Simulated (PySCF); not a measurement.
# La(Cp)I2: shape and bonding

Task: relax La(Cp)I2 and analyse its electrons. The structure is generated, not taken from experiment.

Method: PBE0, La lcecp-1-SVP with ECP46, C def2-SVP, H def2-SVP, I def2-SVP with ECP28; scalar-relativistic core potentials, no spin–orbit coupling; program: PySCF 2.14.0.

1 further run of the same task is left out (for a known fault of the program). Runs told in other sessions of the task aren't counted.

## 1. Starting geometry

13 atoms, charge 0, spin multiplicity 1.

Bond lengths: La1–C2 2.680 Å, La1–C3 2.680 Å, La1–C4 2.680 Å, La1–C5 2.680 Å, La1–C6 2.680 Å, La1–I12 3.050 Å, La1–I13 3.050 Å, C2–C3 1.422 Å, C2–C6 1.422 Å, C2–H7 1.091 Å, C3–C4 1.422 Å, C3–H8 1.091 Å, C4–C5 1.422 Å, C4–H9 1.091 Å, C5–C6 1.422 Å, C5–H10 1.091 Å, C6–H11 1.091 Å. Angles: C2–La1–C3 30.8°, C2–La1–C4 50.9°, C2–La1–C5 50.9°, C2–La1–C6 30.8°, C2–La1–I12 105.6°, C2–La1–I13 156.9°, C3–La1–C4 30.8°, C3–La1–C5 50.9°, C3–La1–C6 50.9°, C3–La1–I12 125.2°, C3–La1–I13 127.7°, C4–La1–C5 30.8°, C4–La1–C6 50.9°, C4–La1–I12 155.3°, C4–La1–I13 106.3°, C5–La1–C6 30.8°, C5–La1–I12 143.7°, C5–La1–I13 112.5° and more.

Coordinates:

```xyz
13

La    0.0000    0.0000    0.0000
C     1.1688    0.3132    2.3913
C     0.0633    1.2083    2.3913
C    -1.1296    0.4336    2.3913
C    -0.7615   -0.9403    2.3913
C     0.6590   -1.0148    2.3913
H     2.2216    0.5953    2.4413
H     0.1204    2.2968    2.4413
H    -2.1472    0.8242    2.4413
H    -1.4474   -1.7874    2.4413
H     1.2527   -1.9289    2.4413
I     2.2747    0.0000   -2.0324
I    -2.2747    0.0000   -2.0324
```

Formal oxidation states: La +3. Ligands: Cp is cyclopentadienyl. The 4f shell is empty and lies in the core potential.

## 2. SCF at the start, singlet

run.py (the lines that set the calculation)

```python
mol = gto.M(atom='''
La     0.00000     0.00000     0.00000
C      1.16880     0.31320     2.39130
C      0.06330     1.20830     2.39130
C     -1.12960     0.43360     2.39130
C     -0.76150    -0.94030     2.39130
C      0.65900    -1.01480     2.39130
H      2.22160     0.59530     2.44130
H      0.12040     2.29680     2.44130
H     -2.14720     0.82420     2.44130
H     -1.44740    -1.78740     2.44130
H      1.25270    -1.92890     2.44130
I      2.27470     0.00000    -2.03240
I     -2.27470     0.00000    -2.03240''',
    basis={'La': 'lcecp-1-SVP', 'C': 'def2-SVP', 'H': 'def2-SVP', 'I': 'def2-SVP'},
    ecp={'La': 'lcecp-1-SVP', 'I': 'def2-SVP'},
    charge=0, spin=0)
mf = dft.RKS(mol, xc='PBE0')
mf.grids.atom_grid = (50, 194)  # f atoms: unpruned, at least (60, 302)
mf = mf.density_fit()  # fitting sets: La AutoAux, C def2-universal-JKFIT, H def2-universal-JKFIT, I def2-universal-JKFIT
mf.conv_tol = 1e-08; mf.max_cycle = 55
mf.kernel(dm0)  # dm0: free metal ions and neutral atoms
```

The run is started by

```
$ OMP_NUM_THREADS=4 python run.py
```

The program printed:

```text
init E= -823.726870247782
  HOMO = -0.247570306488626  LUMO = -0.124837646744787  gap/eV = 3.33973
cycle= 1 E= -820.33868678837  delta_E= 3.39  |g|= 0.456  |ddm|= 4.45
  HOMO = -0.2597395389525  LUMO = -0.0751714390299095  gap/eV = 5.02235
cycle= 2 E= -820.339354432961  delta_E= -0.000668  |g|= 0.356  |ddm|=  1.1
  HOMO = -0.241623920852255  LUMO = -0.111339460930141  gap/eV = 3.54522
cycle= 3 E= -820.368833495668  delta_E= -0.0295  |g|= 0.122  |ddm|= 0.739
  HOMO = -0.246268555581727  LUMO = -0.0935363788705878  gap/eV = 4.15605
cycle= 4 E= -820.374936830354  delta_E= -0.0061  |g|= 0.0159  |ddm|= 0.254
  HOMO = -0.247606120980169  LUMO = -0.0954700166976283  gap/eV = 4.13983
cycle= 5 E= -820.375003440971  delta_E= -6.66e-05  |g|= 0.00896  |ddm|= 0.0369
  HOMO = -0.247457793231186  LUMO = -0.095334027062345  gap/eV = 4.13950
cycle= 6 E= -820.375026438539  delta_E= -2.3e-05  |g|= 0.00137  |ddm|= 0.0116
  HOMO = -0.247320448749402  LUMO = -0.095352824882274  gap/eV = 4.13525
cycle= 7 E= -820.375027029242  delta_E= -5.91e-07  |g|= 0.000214  |ddm|= 0.00249
  HOMO = -0.247309183815423  LUMO = -0.0953422391832949  gap/eV = 4.13523
cycle= 8 E= -820.375027042615  delta_E= -1.34e-08  |g|= 5.12e-05  |ddm|= 0.000492
  HOMO = -0.247314891227045  LUMO = -0.0953442978876842  gap/eV = 4.13533
cycle= 9 E= -820.375027043424  delta_E= -8.09e-10  |g|= 1.95e-05  |ddm|= 0.000113
  HOMO = -0.24731189928568  LUMO = -0.0953468325493222  gap/eV = 4.13518
Extra cycle  E= -820.375027043314  delta_E= 1.1e-10  |g|= 2.82e-05  |ddm|= 8.26e-05
converged SCF energy = -820.375027043314
```

Run time: 23 s. Hardware: 4 threads of Intel Xeon at 2.50GHz (Skylake/Cascade Lake), shared host; peak memory 1.1 GiB.

Result: E = -820.375027 Eh, HOMO -6.73 eV, LUMO -2.59 eV, Mulliken charge on La1 +0.94 e. The large-core potential holds the 4f shell empty.

## 3. Relaxation, singlet

No symmetry is imposed.

run.py (the lines that set the calculation)

```python
mol = gto.M(atom='''
La     0.00000     0.00000     0.78658
C      1.16880     0.31320     3.17788
C      0.06330     1.20830     3.17788
C     -1.12960     0.43360     3.17788
C     -0.76150    -0.94030     3.17788
C      0.65900    -1.01480     3.17788
H      2.22160     0.59530     3.22788
H      0.12040     2.29680     3.22788
H     -2.14720     0.82420     3.22788
H     -1.44740    -1.78740     3.22788
H      1.25270    -1.92890     3.22788
I      2.27470     0.00000    -1.24582
I     -2.27470     0.00000    -1.24582''',
    basis={'La': 'lcecp-1-SVP', 'C': 'def2-SVP', 'H': 'def2-SVP', 'I': 'def2-SVP'},
    ecp={'La': 'lcecp-1-SVP', 'I': 'def2-SVP'},
    charge=0, spin=0)
mf = dft.RKS(mol, xc='PBE0')
mf.grids.atom_grid = (50, 194)  # f atoms: unpruned, at least (60, 302)
mf = mf.density_fit()  # fitting sets: La AutoAux, C def2-universal-JKFIT, H def2-universal-JKFIT, I def2-universal-JKFIT
mf.conv_tol = 1e-08; mf.max_cycle = 55
mf.kernel(dm0)  # dm0: an SCF of this state at this start
# quasi-Newton relaxation in Cartesian coordinates to a largest gradient under 0.00045 Eh/bohr, steps kept in the point group
```

The run is started by

```
$ OMP_NUM_THREADS=4 python run.py
```

No log is kept here; the results follow.

Run time: 8.1 min. Hardware: 4 threads of Intel Xeon at 2.50GHz (Skylake/Cascade Lake), shared host.

Along the way:

| step | energy from step 1 (eV) | largest force component (eV/Å) |
| --- | --- | --- |
| 1 | 0.0000 | 2.6181 |
| 2 | -0.0944 | 1.8986 |
| 3 | -0.2026 | 0.4870 |
| 4 | -0.2309 | 0.1707 |
| 5 | -0.2538 | 0.3544 |
| 6 | -0.2676 | 0.4567 |
| 7 | -0.2788 | 0.3846 |
| 8 | -0.2957 | 0.0960 |
| 9 | -0.3060 | 0.1072 |
| 10 | -0.3132 | 0.1371 |
| 11 | -0.3155 | 0.0472 |
| 12 | -0.3156 | 0.0115 |
| 13 | -0.3156 | 0.0024 |

Close pairs (by a distance rule), those that changed most:

| bond | before (Å) | after (Å) | change (Å) |
| --- | --- | --- | --- |
| La1–C2 | 2.680 | 2.777 | +0.097 |
| La1–C4 | 2.680 | 2.777 | +0.097 |
| La1–C5 | 2.680 | 2.769 | +0.089 |
| La1–C6 | 2.680 | 2.767 | +0.087 |
| La1–C3 | 2.680 | 2.764 | +0.084 |
| La1–I13 | 3.050 | 3.018 | -0.033 |
| La1–I12 | 3.050 | 3.018 | -0.033 |
| C4–C5 | 1.422 | 1.413 | -0.009 |

It ends in C1 at E = -820.386626 Eh.

```
La   -0.0010    0.0091    0.6184
C     1.1679    0.3113    3.1196
C     0.0639    1.2023    3.1102
C    -1.1286    0.4318    3.1207
C    -0.7617   -0.9329    3.1087
C     0.6588   -1.0075    3.1060
H     2.2217    0.5907    3.1350
H     0.1219    2.2919    3.1519
H    -2.1475    0.8200    3.1392
H    -1.4514   -1.7783    3.1330
H     1.2555   -1.9211    3.1316
I     2.6768   -0.0058   -0.7730
I    -2.6762   -0.0115   -0.7776
```

## 4. Properties on a finer grid

run.py (the lines that set the calculation)

```python
mol = gto.M(atom='''
La    -0.00096     0.00912     0.61836
C      1.16785     0.31131     3.11963
C      0.06389     1.20225     3.11024
C     -1.12859     0.43175     3.12068
C     -0.76168    -0.93288     3.10868
C      0.65877    -1.00747     3.10601
H      2.22172     0.59075     3.13502
H      0.12189     2.29194     3.15191
H     -2.14752     0.81996     3.13922
H     -1.45138    -1.77833     3.13302
H      1.25551    -1.92107     3.13163
I      2.67679    -0.00583    -0.77299
I     -2.67620    -0.01149    -0.77765''',
    basis={'La': 'lcecp-1-SVP', 'C': 'def2-SVP', 'H': 'def2-SVP', 'I': 'def2-SVP'},
    ecp={'La': 'lcecp-1-SVP', 'I': 'def2-SVP'},
    charge=0, spin=0)
mf = dft.RKS(mol, xc='PBE0')
mf.grids.atom_grid = (75, 302)  # f atoms: unpruned, at least (60, 302)
mf = mf.density_fit()  # fitting sets: La AutoAux, C def2-universal-JKFIT, H def2-universal-JKFIT, I def2-universal-JKFIT
mf.conv_tol = 1e-09; mf.max_cycle = 55
mf.kernel(dm0)  # dm0: the density of the relaxed state
```

The run is started by

```
$ OMP_NUM_THREADS=4 python run.py
```

The program printed:

```text
init E= -820.386643559235
  HOMO = -0.260510562784741  LUMO = -0.0938272576203474  gap/eV = 4.53568
cycle= 1 E= -820.386643572471  delta_E= -1.32e-08  |g|= 3.7e-05  |ddm|= 0.00125
  HOMO = -0.260512835621485  LUMO = -0.0938244146607516  gap/eV = 4.53582
cycle= 2 E= -820.386643572302  delta_E= 1.69e-10  |g|= 4.63e-05  |ddm|= 0.000148
  HOMO = -0.260512024236091  LUMO = -0.0938264314088038  gap/eV = 4.53575
cycle= 3 E= -820.386643572908  delta_E= -6.06e-10  |g|= 7.03e-06  |ddm|= 7.21e-05
  HOMO = -0.260511739931326  LUMO = -0.0938256613902695  gap/eV = 4.53576
Extra cycle  E= -820.38664357289  delta_E= 1.8e-11  |g|= 1.17e-05  |ddm|= 3.25e-05
converged SCF energy = -820.38664357289
```

Run time: 2.8 min. Hardware: 4 threads of Intel Xeon at 2.50GHz (Skylake/Cascade Lake), shared host.

It gives: E = -820.386644 Eh, HOMO -7.09 eV, LUMO -2.55 eV, Mulliken charge on La1 +0.96 e, largest force component 0.006 eV/Å. The large-core potential holds the 4f shell empty.

Löwdin charges:

La1 0.10; C2 -0.06; C3 -0.08; C4 -0.06; C5 -0.07; C6 -0.07; H7 0.06; H8 0.06; H9 0.06; H10 0.06; H11 0.06; I12 -0.04; I13 -0.04

Mulliken charges: La1 +0.96, C2 -0.07, C3 -0.16, C4 -0.08, C5 -0.12, C6 -0.13, H7 +0.08, H8 +0.07, H9 +0.08, H10 +0.08, H11 +0.07, I12 -0.39, I13 -0.39 e.

Contacts (the nearest donor of each ligand) and Mayer bond orders:

| contact | distance (Å) | bond order |
| --- | --- | --- |
| La1–C3 (Cp) | 2.764 | 0.30 |
| La1–I12 (I) | 3.018 | 1.06 |
| La1–I13 (I) | 3.018 | 1.06 |

Mulliken populations of La1 outside the core potential: s 2.23, p 6.30, d 1.45, f 0.05.

Orbitals, density, ELF and potential are computed afterwards from the orbital file.

Frontier orbitals at PBE0, with the share of their density that lies nearest to each atom:

| orbital | energy (eV) | lies on |
| --- | --- | --- |
| HOMO-1 | -7.33 | I12, I13 about 46 % each |
| HOMO | -7.09 | I12, I13 about 39 % each; C2, C4 about 6 % each |
| LUMO | -2.55 | La1 71 %; H8 7 % |

ELF in a plane through or near 6 of the atoms.

Ten even steps from '0' (0.00) to '9' (0.99):
```
0000000000000000000000000000
0000000000000000000000000000
0000000000000000000000000000
0000000000000000000000000000
0000000000000000000000000000
0000000001110000111000000000
0000001223542002453110000000
0000048887665225666775100000
0000269999235335347998300000
0000027998445225447774000000
0000000124542112453100000000
0000111000126776210001110000
0014566641258448621566654100
0236777676248558525767876320
0357744436425885246243477530
0357646545751001475365367530
0236774457751001577545776320
0014677777541001457777764100
0001234444210000123444321000
0000000110000000000110000000
```
The map spans 10.6 Å across and 11.4 Å up, centred on the molecule. Atoms in the plane (x, y in Å): La1 (0.0, -1.7), C2 (-1.2, 0.8), C4 (1.1, 0.8), H7 (-2.2, 0.8), I12 (-2.7, -3.1), I13 (2.7, -3.1).

log10 of the density (e/Å³) in the same plane.

Ten even steps from '0' (-4.0) to '9' (1.2):
```
0000000000000000000000000000
0000000000000000000000000000
0000000000000000000000000000
0000000000000000000000000000
0000000001111111111000000000
0000001233443333443321000000
0000123445555555555443110000
0000234667777667776654320000
0001345778997777997765321000
0001235677777777777664321000
0001234556666666666543321000
0123344445567777655444433210
1234555555678778765555544321
2345667776678778766777665432
2445779987667777667899776442
2446789997655555567999776442
2345677776554444556777765432
1234556665443333445666554321
0123344444332222334444433210
0011223332211001122333221100
```
The map spans 10.6 Å across and 11.4 Å up, centred on the molecule. Atoms in the plane (x, y in Å): La1 (0.0, -1.7), C2 (-1.2, 0.8), C4 (1.1, 0.8), H7 (-2.2, 0.8), I12 (-2.7, -3.1), I13 (2.7, -3.1).

On the surface of density 0.002 e/bohr³ the electrostatic potential runs from -0.63 V near I12 to 4.74 V near La1.

## 5. Outcome

| quantity | value |
| --- | --- |
| state and point group | singlet, C1 |
| metal–ligand contacts | 2.76 to 3.02 Å |
| frontier levels | HOMO -7.09 eV, LUMO -2.55 eV |
| dipole | 3.76 D |
| mean polarisability | 22.8 Å³ |

The metal carries +0.10 e by Löwdin's partition against a formal +3, and bond orders to the nearest donors reach 1.06. Both measures hang on the basis. No vibrations are shown for the final structure, so this session doesn't show it to be a minimum. One start shape was tried, so another isomer may lie lower. The bases are small and lack diffuse functions. Spin–orbit coupling is left out. The core potential fixes the 4f count, so no charge can pass from the ligands into that shell.
